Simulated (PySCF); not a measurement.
# C₅H₁₀FOP: a tour of settings, part 3 of 3

PySCF 2.14.0. Atoms count from 0. Earlier steps stand in the parts before.

### Step 6. J couplings: B97-D/pcseg-1

The job: settings as JSON, then the geometry in Å.

```
{"job": {"kind": "j", "xc": "B97-D", "basis": "pcseg-1", "scf": {"max_cycle": 73}}, "charge": 0, "multiplicity": 1}
C      2.549473     0.568372     0.191681
O      1.438615    -0.133269     0.562531
C      0.850480    -0.837064    -0.448007
C      0.167218     0.046545    -1.428113
P     -0.548188     1.469998    -0.554895
C     -1.894123     0.824853     0.095652
C     -2.504827    -0.483123     0.074358
F     -2.609861     1.675634     0.809178
H      2.309412     1.381708    -0.449473
H      3.253589    -0.063081    -0.294869
H      2.970622     0.946251     1.082644
H      0.143335    -1.459212     0.037508
H      1.568351    -1.454855    -0.941650
H     -0.557702    -0.487436    -1.982534
H      0.869746     0.439808    -2.117452
H     -3.542951    -0.377660    -0.100047
H     -2.086825    -1.098622    -0.670344
H     -2.384862    -0.952719     1.015708
```

Method: B97-D/pcseg-1 indirect spin-spin coupling, non-relativistic, gas phase.

The log of the run:

```text
final grid: 144504 points
cycle   1  E = -712.4186816946  dE =  1.193e+00  |g| = 7.577e-01  |ddm| = 4.354e+00
cycle   2  E = -712.1687531732  dE =  2.499e-01  |g| = 1.343e+00  |ddm| = 2.598e+00
cycle   3  E = -712.5365598402  dE = -3.678e-01  |g| = 2.093e-01  |ddm| = 1.998e+00
cycle   4  E = -712.5451456323  dE = -8.586e-03  |g| = 6.810e-02  |ddm| = 2.831e-01
cycle   5  E = -712.5454474413  dE = -3.018e-04  |g| = 5.198e-02  |ddm| = 1.432e-01
cycle   6  E = -712.5462483641  dE = -8.009e-04  |g| = 1.757e-02  |ddm| = 9.122e-02
cycle   7  E = -712.5463354239  dE = -8.706e-05  |g| = 3.856e-03  |ddm| = 2.576e-02
cycle   8  E = -712.5463397519  dE = -4.328e-06  |g| = 6.197e-04  |ddm| = 6.062e-03
cycle   9  E = -712.5463398424  dE = -9.053e-08  |g| = 1.773e-04  |ddm| = 8.053e-04
cycle  10  E = -712.5463398511  dE = -8.708e-09  |g| = 4.162e-05  |ddm| = 3.028e-04
cycle  11  E = -712.5463398515  dE = -3.679e-10  |g| = 2.001e-05  |ddm| = 7.499e-05
converged SCF energy = -712.5463398515

Indirect spin-spin couplings (Hz)
  i      j    bonds     total        FC       PSO       DSO        SD
  0 C    1 O    1      8.627     9.145    -0.378    -0.140         -
  0 C    2 C    2     -1.879    -1.550    -0.302    -0.027         -
  0 C    3 C    3      0.434     0.421    -0.004     0.017         -
  0 C    4 P    4      9.556     9.501     0.068     0.030    -0.043
  0 C    5 C    5      0.464     0.520    -0.013    -0.043         -
  0 C    6 C    6      0.223     0.242     0.031    -0.051         -
  0 C    8 H    1    133.930   132.921    -0.018     1.027         -
  0 C    9 H    1    132.096   131.098     0.025     0.973         -
  0 C   10 H    1    137.511   136.661    -0.073     0.923         -
  0 C   11 H    3      9.265     9.535     0.378    -0.648         -
  0 C   12 H    3      3.839     3.788     0.019     0.032         -
  0 C   14 H    4      0.214     0.109    -0.121     0.226         -
  1 O    2 C    1      8.110     8.342    -0.067    -0.165         -
  1 O    3 C    2     -2.165    -2.436     0.292    -0.021         -
  1 O    4 P    3     -3.258    -2.647    -0.118    -0.059    -0.434
  1 O    5 C    4     -2.103    -2.144     0.061    -0.020         -
  1 O    6 C    5      0.342     0.358    -0.012    -0.004         -
  1 O    7 F    5     -2.354    -2.116    -0.519     0.047     0.235
  1 O    8 H    2     -2.254    -1.609    -0.742     0.097         -
  1 O    9 H    2     -1.652    -0.991    -0.785     0.124         -
  1 O   10 H    2    -10.492    -9.838    -0.702     0.048         -
  1 O   11 H    2    -10.446    -9.886    -0.527    -0.033         -
  1 O   12 H    2     -1.528    -0.958    -0.660     0.090         -
  1 O   13 H    3     -3.087    -3.315    -0.009     0.237         -
  1 O   14 H    3     -0.129    -0.051    -0.135     0.057         -
  1 O   15 H    6     -0.938    -0.974    -0.087     0.123         -
  1 O   17 H    6     -1.576    -1.538     0.027    -0.065         -
  2 C    3 C    1     45.346    45.690    -0.649     0.304         -
  2 C    4 P    2     -6.124    -4.501    -0.762     0.061    -0.922
  2 C    5 C    3      2.890     2.883    -0.042     0.050         -
  2 C    7 F    4      2.372     2.080    -0.066    -0.201     0.558
  2 C    8 H    3      0.658     0.713    -0.013    -0.042         -
  2 C    9 H    3      3.556     3.520    -0.038     0.075         -
  2 C   10 H    3      9.487     9.755     0.363    -0.631         -
  2 C   11 H    1    142.868   141.825    -0.276     1.319         -
  2 C   12 H    1    137.935   136.855    -0.192     1.272         -
  2 C   13 H    2      0.672     0.524     0.102     0.046         -
  2 C   14 H    2     -3.492    -3.488    -0.051     0.047         -
  2 C   15 H    5      0.699     0.762     0.135    -0.197         -
  2 C   16 H    5      0.994     0.851    -0.254     0.398         -
  2 C   17 H    5      1.381     1.337    -0.100     0.145         -
  3 C    4 P    1     11.307     6.969    -2.016     0.279     6.076
  3 C    5 C    2     -1.326    -1.179    -0.208     0.061         -
  3 C    6 C    3      2.125     2.179    -0.100     0.046         -
  3 C    7 F    3     19.950    21.690    -2.034    -0.328     0.622
  3 C    8 H    4      0.208    -0.005    -0.157     0.370         -
  3 C    9 H    4      1.247     1.210     0.093    -0.056         -
  3 C   10 H    4     -0.314    -0.217     0.255    -0.352         -
  3 C   11 H    2     -1.172    -1.198    -0.007     0.034         -
  3 C   12 H    2      1.961     1.885     0.091    -0.015         -
  3 C   13 H    1    128.748   126.852     0.694     1.201         -
  3 C   14 H    1    128.297   126.352     0.756     1.189         -
  3 C   15 H    4      0.384     0.454     0.113    -0.184         -
  3 C   16 H    4      0.819     0.649    -0.345     0.515         -
  3 C   17 H    4     -1.182    -1.138     0.029    -0.073         -
  4 P    5 C    1     85.730   117.043   -51.438     0.342    19.783
  4 P    6 C    2    -11.776    -9.099    -2.913    -0.057     0.292
  4 P    7 F    2    288.023   322.026  -103.401    -0.117    69.516
  4 P    8 H    5     -1.590    -1.986    -0.079     0.619    -0.143
  4 P    9 H    5      2.238     2.359     0.303    -0.353    -0.071
  4 P   11 H    3      1.384     2.302    -0.496    -0.049    -0.373
  4 P   12 H    3      8.717     9.005     0.100    -0.591     0.203
  4 P   13 H    2    -10.596    -9.677    -1.004    -0.125     0.209
  4 P   14 H    2     17.724    18.606    -1.079     0.021     0.177
  4 P   15 H    3     16.362    17.376    -0.212    -0.577    -0.224
  4 P   16 H    3     -3.172     0.774    -2.822    -0.013    -1.112
  4 P   17 H    3     27.956    28.414    -0.272    -0.427     0.240
  5 C    6 C    1     56.450    58.312    -2.175     0.313         -
  5 C    7 F    1   -260.809  -236.644   -17.741     1.129    -7.553
  5 C    9 H    6      0.228     0.344     0.135    -0.251         -
  5 C   12 H    4     -0.548    -0.406     0.106    -0.247         -
  5 C   13 H    3      5.730     5.804    -0.375     0.301         -
  5 C   14 H    3     10.289    10.641     0.028    -0.379         -
  5 C   15 H    2    -10.124   -10.087    -0.113     0.075         -
  5 C   16 H    2      1.659     1.825    -0.294     0.128         -
  5 C   17 H    2    -11.715   -11.773    -0.047     0.105         -
  6 C    7 F    2     25.623    31.727    -6.073    -0.054     0.023
  6 C   11 H    5      0.564     0.361    -0.261     0.463         -
  6 C   14 H    4     -0.295    -0.161     0.161    -0.295         -
  6 C   15 H    1    128.403   126.722     0.778     0.902         -
  6 C   16 H    1    127.656   125.952     0.751     0.954         -
  6 C   17 H    1    128.760   127.043     0.803     0.914         -
  7 F    8 H    7     -0.415     0.012     0.233    -0.557    -0.103
  7 F    9 H    7     -0.326     0.006     0.659    -0.962    -0.030
  7 F   10 H    7      0.169     0.089     0.402    -0.488     0.165
  7 F   11 H    5     -0.605     0.129    -0.252    -0.496     0.014
  7 F   12 H    5      3.619     4.004     0.916    -1.262    -0.039
  7 F   13 H    4     -2.302     0.120    -1.172    -1.071    -0.179
  7 F   14 H    4      1.114     1.649     0.897    -1.542     0.110
  7 F   15 H    3     10.649    10.880    -0.225     0.213    -0.219
  7 F   16 H    3     37.700    40.284    -0.779    -2.077     0.272
  7 F   17 H    3     -4.953    -5.507     0.779    -0.413     0.188
  8 H    9 H    2     -3.356    -2.914     1.906    -2.348         -
  8 H   10 H    2     -7.502    -7.016     1.982    -2.468         -
  8 H   11 H    4     -1.308    -0.592     1.449    -2.165         -
  8 H   12 H    4      0.408     0.584     0.545    -0.721         -
  8 H   13 H    5     -0.773    -0.377     0.765    -1.161         -
  8 H   14 H    5      0.694    -0.268    -1.633     2.595         -
  8 H   15 H    8     -0.429    -0.022     0.555    -0.962         -
  8 H   16 H    8     -0.291    -0.009     0.344    -0.626         -
  8 H   17 H    8     -0.330    -0.025     0.407    -0.712         -
  9 H   10 H    2     -7.323    -6.699     2.071    -2.695         -
  9 H   11 H    4     -0.837    -0.268     1.197    -1.767         -
  9 H   12 H    4      1.201     0.491    -1.351     2.061         -
  9 H   13 H    5     -0.347     0.004     0.832    -1.182         -
  9 H   14 H    5      0.410     0.102    -0.373     0.682         -
  9 H   15 H    8     -0.373    -0.032     0.655    -0.996         -
  9 H   16 H    8     -0.203     0.003     0.424    -0.629         -
  9 H   17 H    8     -0.256    -0.014     0.479    -0.721         -
 10 H   11 H    4     -0.788    -0.154     1.476    -2.110         -
 10 H   12 H    4     -0.837    -0.222     1.281    -1.897         -
 10 H   13 H    5     -0.851    -0.236     1.209    -1.823         -
 10 H   14 H    5     -0.200     0.146     0.859    -1.204         -
 10 H   15 H    8     -0.335     0.009     0.611    -0.955         -
 10 H   16 H    8     -0.290     0.017     0.558    -0.865         -
 10 H   17 H    8     -0.160     0.020     0.299    -0.478         -
 11 H   12 H    2     -9.424    -9.128     1.567    -1.863         -
 11 H   13 H    3      3.931     3.532    -0.156     0.555         -
 11 H   14 H    3      8.647     9.516     1.798    -2.667         -
 11 H   16 H    6      0.722    -0.359    -2.002     3.083         -
 11 H   17 H    6      0.828     0.108    -1.363     2.083         -
 12 H   13 H    3      0.112     0.169     0.537    -0.594         -
 12 H   14 H    3      5.012     4.677    -0.138     0.473         -
 12 H   15 H    6     -0.498    -0.151     0.783    -1.129         -
 12 H   17 H    6     -0.347    -0.166     0.473    -0.654         -
 13 H   14 H    2    -11.779   -11.881     1.881    -1.780         -
 13 H   15 H    5      0.705     0.674     0.143    -0.112         -
 13 H   16 H    5      0.743    -0.621    -2.504     3.868         -
 13 H   17 H    5      1.314     1.364     0.351    -0.401         -
 14 H   15 H    5     -0.462     0.031     0.842    -1.335         -
 14 H   16 H    5     -0.422    -0.194     0.490    -0.719         -
 15 H   16 H    2     -9.116    -8.753     2.153    -2.515         -
 15 H   17 H    2    -13.292   -13.013     2.151    -2.430         -
 16 H   17 H    2     -9.669    -9.375     2.123    -2.417         -
```

It took 29 s on 1 thread of Arm Neoverse V2, shared host; peak memory 0.64 GiB.

All coordinates were scaled by 0.97, so these values belong to a distorted geometry and are kept out of the summary. Its HOMO lies at -5.42 eV, against -5.56 eV in step 2 (OPBE/ANO-RCC-VDZP), a different level, so the two don't compare directly.

### Step 7. Results

This closing draws on all 3 parts.

| quantity | value |
| --- | --- |
| 13C shifts against TMS (OPBE/ANO-RCC-VDZP) | 217.9, 72.2, 57.9, 29.9, 22.8 ppm |
| 1H shifts against TMS (OPBE/ANO-RCC-VDZP, means over atoms taken as alike) | 3.88, 3.49, 2.53, 2.48 ppm |
| 17O shifts against H2O (OPBE/ANO-RCC-VDZP) | 38.0 ppm |
| 31P shifts against PH3 (OPBE/ANO-RCC-VDZP) | 442.5 ppm |
| 19F shifts against CFCl3 (OPBE/ANO-RCC-VDZP) | -49.1 ppm |
| surface potential, least and greatest | -1.30 V and 1.26 V |
| lowest singlet (PBE0/def2-SVP) | 5.01 eV (247 nm), f = 0.011 |
| brightest single state of those computed | state 2, 5.39 eV, f = 0.244 |
| property runs in this session | 5, of which 1 failed and 2 gave unsound results |

Single values in the summary come from the first run of each kind that ended normally (OPBE/ANO-RCC-VDZP; PBE0/def2-SVP), which need not be the best level. At OPBE/ANO-RCC-VDZP: The widest tensor belongs to P4: span 524 ppm, with a paramagnetic part of -745 ppm. At OPBE/ANO-RCC-VDZP, counted by nearest atom on the grid, the HOMO lies on P4 42 %; C5 31 %, the LUMO on P4 40 %; C5 36 %. The lowest singlet, at 5.01 eV, is HOMO−1→LUMO 0.89 and is weak; of the 6 states computed, the strongest absorption comes from state 2 at 5.39 eV.
